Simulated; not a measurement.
# LaSb (P6_3/mmc, relaxed from the wurtzite prototype): optics inputs, tried as typed

Aim: run 2 optics inputs for LaSb (P6_3/mmc, relaxed from the wurtzite prototype) as typed, and read from each log whether it ends well.

Computed with an electronic-structure code (plane waves, PAW; the settings change from run to run, as each input shows, unless a step's input says otherwise).

2 further runs of the same task are left out: 2 that didn't finish. Runs told in other sessions of the task aren't counted.

### Step 1. Starting point

Symmetry: P6_3/mmc, No. 194, hexagonal system. The conventional cell has a = 5.555 Å, b = 5.555 Å, c = 6.501 Å, α = 90.00°, β = 90.00°, γ = 120.00°. La (site symmetry -6m2) has 5 Sb at 3.21 to 3.25 Å in its first shell of neighbours. Around Sb (site symmetry -6m2) lie 5 La at 3.21 to 3.25 Å.

As a file:

```xyz
4
Lattice="5.5551 0.0000 0.0000 -2.7775 4.8108 0.0000 0.0000 0.0000 6.5015" Properties=species:S:1:pos:R:3 pbc="T T T"
La    0.0000    3.2072   -0.4063
La    2.7775    1.6036    2.8444
Sb    0.0000    3.2072    2.8444
Sb    2.7775    1.6036    6.0951
```

Cell and atoms come from an earlier r2SCAN relaxation. No run includes spin-orbit coupling, which matters for La, Sb.

For scale, an earlier run with the standard settings (PBE, 6×6×4, gaussian width 0.1 eV, scissors 0 eV) gave tallest peak of ε₂: 12.6 at 4.65 eV.

### Step 2. Try 1

Input file input.yaml:

```yaml
crystal:
  lattice:
    - [5.5550743771, 0.0, 0.0]
    - [-2.7775371885, 4.8108355305, 0.0]
    - [0.0, 0.0, 6.5014741786]
  atoms:
    - { symbol: La, position: [0.3333333333, 0.6666666667, -0.0624990154] }
    - { symbol: La, position: [0.6666666667, 0.3333333333, 0.4375009846] }
    - { symbol: Sb, position: [0.3333333333, 0.6666666667, 0.4374990154] }
    - { symbol: Sb, position: [0.6666666667, 0.3333333333, 0.9374990154] }
kpoints:
  mp_grid: { grid: [6, 6, 4] }
hamiltonian:
  xc: pbe
scf:
  occupations: { method: fermi_dirac, width: 0.02 }
output:
  optics:
    e_range: [2, 15]
    de: 0.05
    sigma: 0.4
    scissors: 0
    scheme: fermi_dirac
    drude_damping: 0.02
    bands: scf
  write_density: true
  write_potential: true
  elf: true
  volumetric_format: npy
```

The run is started by

```console
dft run input.yaml --threads 4 --pin off --max-ram 3686MiB --backend cpu --events-out ev --progress --plain --runs-dir out
```

The log of the run:

```text
Warning: the atoms were moved onto the symmetric positions of the space group found under crystal.symmetry.tolerance 1.0e-5 (fractional; no operation is sought that the atoms, as they stand in a round, miss by more than twice it, and no atom is moved by as much as it), and the run uses the moved positions. Before a round's move an operation carried an atom to 1.28e-5 Å from where it should land, the largest such distance. Atom 0 (counting from 0) moved farthest, by 6.40e-6 Å; the longest move in fractions of the cell, of whichever atom, is 0.09 of the tolerance, in 1 round. To run the atoms as typed, lower crystal.symmetry.tolerance until the operations that they miss are no longer found, or set crystal.symmetry.detect: false (a key that needs symmetry detection or time reversal refuses this as the deck is read). The positions used, in the order of the run's atom list: position: [0.3333333333333333, 0.6666666666666666, -0.06249999999999998]; position: [0.6666666666666666, 0.3333333333333333, 0.4375]; position: [0.3333333333333333, 0.6666666666666666, 0.4375]; position: [0.6666666666666666, 0.3333333333333333, 0.9375]; The lattice was moved too: crystal.lattice keeps the space group found at crystal.symmetry.tolerance 1.0e-5 only nearly: the operation that it misses by the most changes a squared length by the fraction 2.08e-11. The run uses the lattice that is a stretch of the typed one, with no rotation, onto the one that keeps every operation to a double's rounding (on a very oblique basis the stretch itself rounds by more); the deck's lattice vector that moved farthest moved by 3.10e-11 Å. To run the lattice as typed, set crystal.symmetry.detect: false, as for the atoms. crystal.lattice made exact, in Å and degrees: [[5.5550743771111915, -2.8867616276060214e-11, 0.0], [-2.7775371885305957, 4.810835530504742, 0.0], [0.0, 0.0, 6.5014741786]]. Pasted over the deck's crystal.lattice, beside positions in fractional coordinates, it runs the same cell (given as lengths and angles, that cell in the form's own orientation, a rigid turn of the misfit's size from the one run here, for which a checkpoint.post_process_only pass over this run's state can be refused: where this run relaxes nothing, give such a pass this deck's own crystal.lattice, as typed; behind a relaxation, as crystal.lattice, the state's own cell, identity.cell in its checkpoint.json), and a matrix so pasted ends this notice, except on a very skew basis of the lattice, where the rounding of the pasted numbers themselves can read as a misfit: the cell is then moved again, and that move is told again. The lattice as run is in this notice's lattice.as_run_ang field (Run.prep()["deck_notices"] in Python, the deck_notice line of an events file, deck_notices of dft run --dry-run=json, or deck_notices in record.json in the deck's checkpoint.write directory).
Warning: RAYON_NUM_THREADS=4 ignored (pool sized by the plan → 4); use --threads N
Engine: dft, aarch64-unknown-linux-gnu
Pseudopotentials: kind: paw
Pseudopotential: La, paw, valence charge 11, recommended cutoff 420 eV (normal), La.paw
Pseudopotential: Sb, paw, valence charge 15, recommended cutoff 420 eV (normal), Sb.paw
Functional definition: PBE
  parameter kappa = 0.804
  parameter beta = 0.06672455060314922
  exchange = pbe_x(kappa = kappa, mu = beta*pi^2/3)
  correlation = pbe_c(beta = beta)
Crystal: 4 atoms, lattice volume = 173.749 Å³
Basis set: ecut = 420 eV, 3405 PW (Γ)
Bands: 32, of which v1, the nominal top of the filled ones, is band 26 counted from 1 (25 counted from 0)
Symmetry: 24 space group operations
Space group: P63/mmc (ITA 194), of the structure as read, at distance tolerance 5.6e-5 Å
k-points: 21 of 144
Non-local potential: La, projectors of the file, l = 0: 3, l = 1: 2, l = 2: 2, l = 3: 3
Non-local potential: Sb, projectors of the file, l = 0: 2, l = 1: 2, l = 2: 2, l = 3: 2
PAW form: soft (Blöchl's): semilocal exchange-correlation on the pseudo side does not see the compensation charge
PAW one-centre angular grid: La, 590 points (default); XC on 64 Gauss nodes
PAW one-centre angular grid: Sb, 590 points (default); XC on 64 Gauss nodes
Initial density: superposition of atomic densities (neutral atoms: chi_scale 0, normalization atom), corrected by the library's trained network
Initial wavefunctions: pseudopotential atomic-orbital guess
Functional: x = pbe(κ = 0.804, μ = 0.2195149727645171), c = pbe(β = 0.06672455060314922)
SCF iter   1: F=—  HF=-25473.279997 eV  |F-HF|=—  |Δ(HF+E_count)|=         —  Δρ=1.76e-3  dr2=5.67e-3  ethr=1.77e-3  ⟨swp⟩=8.6  Hψ=3051  notcnv=0
preconditioner: auto → Resta (q_TF=auto, 2.231 Å⁻¹)  ε∞=7.0  [insulator: Δε(μ)=0.298 eV  Ē_g=4.605 eV  σ=0.020 eV  W_gap=0.57  n_scr=22 (ndim 8)  ℏωp=11.3 eV  f_vac=0.119  D(μ)=0.42/eV (n_scr^D=0)  ε∞_Penn≈7.0]
SCF iter   2: F=—  HF=-25473.277437 eV  |F-HF|=—  |Δ(HF+E_count)|=   2.56e-3  Δρ=1.01e-3  dr2=2.69e-3  ethr=1.09e-5  ⟨swp⟩=4.6  Hψ=1679  notcnv=0  defer=21
SCF iter   3: F=—  HF=-25473.277986 eV  |F-HF|=—  |Δ(HF+E_count)|=   5.49e-4  Δρ=3.97e-4  dr2=3.68e-4  ethr=5.17e-6  ⟨swp⟩=3.3  Hψ=1348  notcnv=0  defer=21
SCF iter   4: F=—  HF=-25473.278050 eV  |F-HF|=—  |Δ(HF+E_count)|=   6.38e-5  Δρ=1.54e-4  dr2=1.01e-4  ethr=7.08e-7  ⟨swp⟩=2.0  Hψ=1157  notcnv=0  defer=21
SCF iter   5: F=—  HF=-25473.278138 eV  |F-HF|=—  |Δ(HF+E_count)|=   8.82e-5  Δρ=5.47e-5  dr2=1.78e-5  ethr=1.94e-7  ⟨swp⟩=3.0  Hψ=1145  notcnv=0  defer=21
SCF iter   6: F=—  HF=-25473.278170 eV  |F-HF|=—  |Δ(HF+E_count)|=   3.19e-5  Δρ=2.66e-5  dr2=1.79e-6  ethr=3.42e-8  ⟨swp⟩=2.0  Hψ=820  notcnv=0  defer=21
SCF iter   7: F=—  HF=-25473.278191 eV  |F-HF|=—  |Δ(HF+E_count)|=   2.08e-5  Δρ=8.75e-6  dr2=2.00e-7  ethr=3.45e-9  ⟨swp⟩=2.2  Hψ=1225  notcnv=0  defer=21
SCF iter   8: F=—  HF=-25473.278191 eV  |F-HF|=—  |Δ(HF+E_count)|=   1.44e-9  Δρ=1.53e-6  dr2=8.11e-9  ethr=3.84e-10  ⟨swp⟩=2.1  Hψ=1172  notcnv=0  defer=21
SCF iter   9: F=—  HF=-25473.278191 eV  |F-HF|=—  |Δ(HF+E_count)|=   4.82e-9  Δρ=4.73e-7  dr2=2.72e-10  ethr=1.56e-11  ⟨swp⟩=2.7  Hψ=1216  notcnv=0  defer=21
SCF iter  10: F=—  HF=-25473.278191 eV  |F-HF|=—  |Δ(HF+E_count)|=  2.29e-10  Δρ=6.74e-8  dr2=1.35e-11  ethr=1.00e-12  ⟨swp⟩=2.5  Hψ=1142  notcnv=0  defer=21
SCF iter  11: F=-25473.278191 eV  HF=-25473.278191 eV  |F-HF|=1.09e-11  |Δ(HF+E_count)|=  3.27e-11  Δρ=2.50e-8  dr2=1.54e-12  ethr=1.00e-12  ⟨swp⟩=11.4  Hψ=2246  notcnv=0
SCF 1 converged in 11 iterations: F = -25473.278191 eV  dr2 = 1.54e-12
Optics k sum: 0 of 21 k-points
[...]
SCF converged after 11 iterations
Free energy (F): -25473.278191 eV
Harris-Foulkes:  -25473.278191 eV  (|F-HF|=1.09e-11)
Internal energy: -25473.277662 eV  (E = F + TS)
E sigma→0 (E₀):  -25473.277927 eV
Entropy (-TS):   -0.000529 eV (-0.132 meV/atom)
Fermi energy:    7.067071 eV
--- Per-component energies (eV) ---
  E_band       = -570.915006
  E_kinetic    = 796.169195
  E_local      = -5058.152979  (includes V_loc(G=0)·N_el)
  E_nonlocal   = 918.114987
  E_hartree    = 2190.679134
  E_xc         = -554.073221
  E_vxc        = -485.641516  (∫ρ·V_xc dr)
  E_paw        = -19987.236588  (= ΣΔE_a)
  E_vpaw       = -1122.762956  (= ΣTr[D̂ρ^β])
  E_aug_tail   = -0.000003  (compensation charges beyond the density's cutoff)
  E_ewald      = -3778.778186
  E_smearing   = -0.000529  (= −TS)
  E_closure    = 0.000000  (closes the sum)
  Σ components = -25473.278191   (vs F -25473.278191, Δ=0.00e0)
--- Band table (eV; the first three rows and the last of 21) ---
  k-point 0: bands = ["-25.9504", "-25.9347", "-20.6619", "-20.6555", "-20.6522", "-20.6522", "-20.6520", "-20.6520", "-20.6368", "-20.6368", "-20.6342", "-20.6342", "-9.7165", "-9.6795", "-9.6795", "-9.6049", "-9.6049", "-9.5262", "-1.6894", "-1.2181", "5.4237", "5.4237", "5.4974", "5.4974", "5.7417", "7.0857", "7.8233", "7.8233", "8.2588", "8.6228", "8.6228", "8.7116"]
  k-point 1: bands = ["-25.9476", "-25.9365", "-20.6627", "-20.6582", "-20.6522", "-20.6522", "-20.6520", "-20.6520", "-20.6364", "-20.6364", "-20.6346", "-20.6346", "-9.6938", "-9.6682", "-9.6682", "-9.6155", "-9.6155", "-9.5599", "-1.4956", "-1.1439", "5.2092", "5.3465", "5.3465", "5.3771", "5.3771", "5.9376", "8.1720", "8.1720", "8.3469", "8.6282", "8.6282", "8.6481"]
  k-point 2: bands = ["-25.9415", "-25.9415", "-20.6622", "-20.6622", "-20.6522", "-20.6522", "-20.6522", "-20.6522", "-20.6355", "-20.6355", "-20.6355", "-20.6355", "-9.6415", "-9.6415", "-9.6415", "-9.6415", "-9.6323", "-9.6323", "-1.1753", "-1.1753", "4.9491", "4.9491", "5.2750", "5.2750", "5.2750", "5.2750", "8.5218", "8.5218", "8.5471", "8.5471", "8.5471", "8.5471"]
  k-point 20: bands = ["-25.9406", "-25.9406", "-20.6642", "-20.6642", "-20.6514", "-20.6514", "-20.6484", "-20.6484", "-20.6356", "-20.6356", "-20.6356", "-20.6356", "-9.7879", "-9.7879", "-9.6678", "-9.6678", "-9.5359", "-9.5359", "-0.8251", "-0.8251", "4.3805", "4.3805", "5.7184", "5.7184", "5.7608", "5.7608", "8.1293", "8.1293", "8.5274", "8.5274", "8.6404", "8.6404"]
```


optics.tsv begins:

```
# eps2_relative_error = 0.0023
# drude_weight_relative_error = 0.0621
# drude_damping_ev = 2e-2
# drude_plasma_energy_squared_ev2(xx yy zz xy xz yz) = 0.018237 0.018237 0.093808 -0.000000 0.000000 0.000000
# drude_plasma_energy_ev(xx yy zz) = 0.135043 0.135043 0.306281
# f_sum_n_eff(xx yy zz) = 5.258105 5.258105 4.832203 of n_electrons = 52.000000
# n_bands = 32
# valid_up_to_ev = 0.000000
```

The dielectric function from optics.tsv (yy equals xx), first rows only: with so few bands summed, no part of the spectrum is complete:

```
E (eV)  ε₂ xx  ε₂ zz  ε₁ xx  ε₁ zz
  2.00   6.35   7.32   4.15   0.83
  2.05   6.47   7.21   3.92   0.62
  2.10   6.58   7.10   3.68   0.41
  2.15   6.68   6.99   3.42   0.20
  2.20   6.76   6.86   3.15  -0.01
  2.25   6.83   6.73   2.88  -0.21
  2.30   6.88   6.60   2.59  -0.42
  2.35   6.91   6.45   2.30  -0.61
  2.40   6.92   6.30   2.00  -0.80
  2.45   6.91   6.14   1.70  -0.99
```

Tallest peaks of ε₂ in the range shown (mean of the periodic axes): 6.8 at 2.25 eV. 

[end of part 1 of 2]

Cost: 3 timed runs behind this (inputs of 4 atoms) took 98 s to 3.5 min of wall time each, on 4 threads of Arm Neoverse V2. The hosts were shared, so the times are rough. The program was a development build.
